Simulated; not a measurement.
# DyTe2As3: a trial structure relaxed, part 4 of 4

Aim: relax a trial structure of DyTe2As3 and see where it ends.

DFT PBE, scalar-relativistic, plane waves, PAW; 4f electrons in the core of a trivalent norm-conserving potential.

### Step 5. The same system, input altered

input.yaml

```yaml
crystal:
  lattice:
    - [5.1328416681, 0.0, 0.0]
    - [-2.5664208341, 4.4451712782, 0.0]
    - [0.0, 0.0, 10.8417552219]
  atoms:
    - { symbol: Dy, position: [0.0, 0.0, 0.0] }
    - { symbol: Te, position: [0.0, 0.0, 0.742704573] }
    - { symbol: Te, position: [0.0, 0.0, 0.257295427] }
    - { symbol: As, position: [0.5, 0.0, 0.5] }
    - { symbol: As, position: [0.0, 0.5, 0.5] }
    - { symbol: As, position: [0.5, 0.5, 0.5] }
basis:
  ecutwfc: 630
kpoints:
  mp_grid: { grid: [12, 12, 4] }
hamiltonian:
  xc: pbe
  pseudopotentials:
    kind: paw
    paw: { Dy: "pseudopotentials/pbe/nc/lanthanide_3plus/Dy.nc.paw" }
scf:
  occupations: { method: gaussian, width: 0.1 }
  max_iter: 60
output:
  forces: true
  eigenvalues: true
  STRESS: true
```

Command:

```bash
dft run input.yaml --threads 1 --pin off --max-ram 2560MiB --backend cpu --events-out ev --progress --plain --runs-dir out
```

The program printed:

```text
Error: YAML parse error: error: line 28 column 3: unknown field `STRESS`, expected one of write_density, write_potential, write_potential_components, volumetric_format, write_bands, fatbands, populations, hubbard, elf, band_densities, bader, dos, optics, efg, charged_corrections, wannier, polarization, topological_invariants, transmission, current_voltage, crpa, pair_interaction, rpa_energy, embedding, core_levels, xc_energy_on_converged_density, boltztrap, local_orbitals, orbitals, eigenstates, states_by_energy, atomic_orbital_hamiltonian, active_space, given_orbital_levels, support_matrices, forces, stress, cutoff_correction, eigenvalues, band_residual_tolerance, publish_guard_bands
  --> <input>:28:3
   |
26 |   forces: true
27 |   eigenvalues: true
28 |   STRESS: true
   |   ^ unknown field `STRESS`, expected one of write_density, write_potential, write_potential_components, volumetric_format, write_bands, fatbands, populations, hubbard, elf, band_densities, bader, dos, optics, efg, charged_corrections, wannier, polarization, topological_invariants, transmission, current_voltage, crpa, pair_interaction, rpa_energy, embedding, core_levels, xc_energy_on_converged_density, boltztrap, local_orbitals, orbitals, eigenstates, states_by_energy, atomic_orbital_hamiltonian, active_space, given_orbital_levels, support_matrices, forces, stress, cutoff_correction, eigenvalues, band_residual_tolerance, publish_guard_bands
```

Run time: 0.02 s. Hardware: 1 thread of Arm Neoverse V2, shared host; peak memory 0.022 GiB.

### Step 6. What went wrong

The run ended at the input check. Its message: «line 28 column 3: unknown field `STRESS`, expected one of write_density, write_potential, write_potential_components, volumetric_format, ...»

Look at the input: output.STRESS is true. One keyword is written wrongly, so the input can't be read.

Remedy: write the keyword in its listed form.

### Step 7. Summary of results

The summary covers parts 1 to 4. Changes of volume or cell count from the first structure of part 1.

| quantity | value |
| --- | --- |
| symmetry at the end (tolerance 0.05 Å) | space group P6/mmm (No. 191) |
| conventional cell | a = 5.133 Å, b = 5.133 Å, c = 10.842 Å, α = 90.00°, β = 90.00°, γ = 120.00° |
| volume | 41.23 Å³/atom |
| energy over the elements | +0.58 eV/atom |
| gap on the mesh | none (metal) |

The space group P6/mmm (No. 191) is kept, and the volume per atom grows by 39.5 % from the first guess. With a positive formation energy it can't be a ground state. No finished test with a distortion of lower symmetry is shown, so the end may be a saddle point. The runs treat Dy, Te without spin-orbit coupling. The lanthanide's 4f electrons sit in the core of its potential, so it is trivalent by construction and shows no f bands or moments.
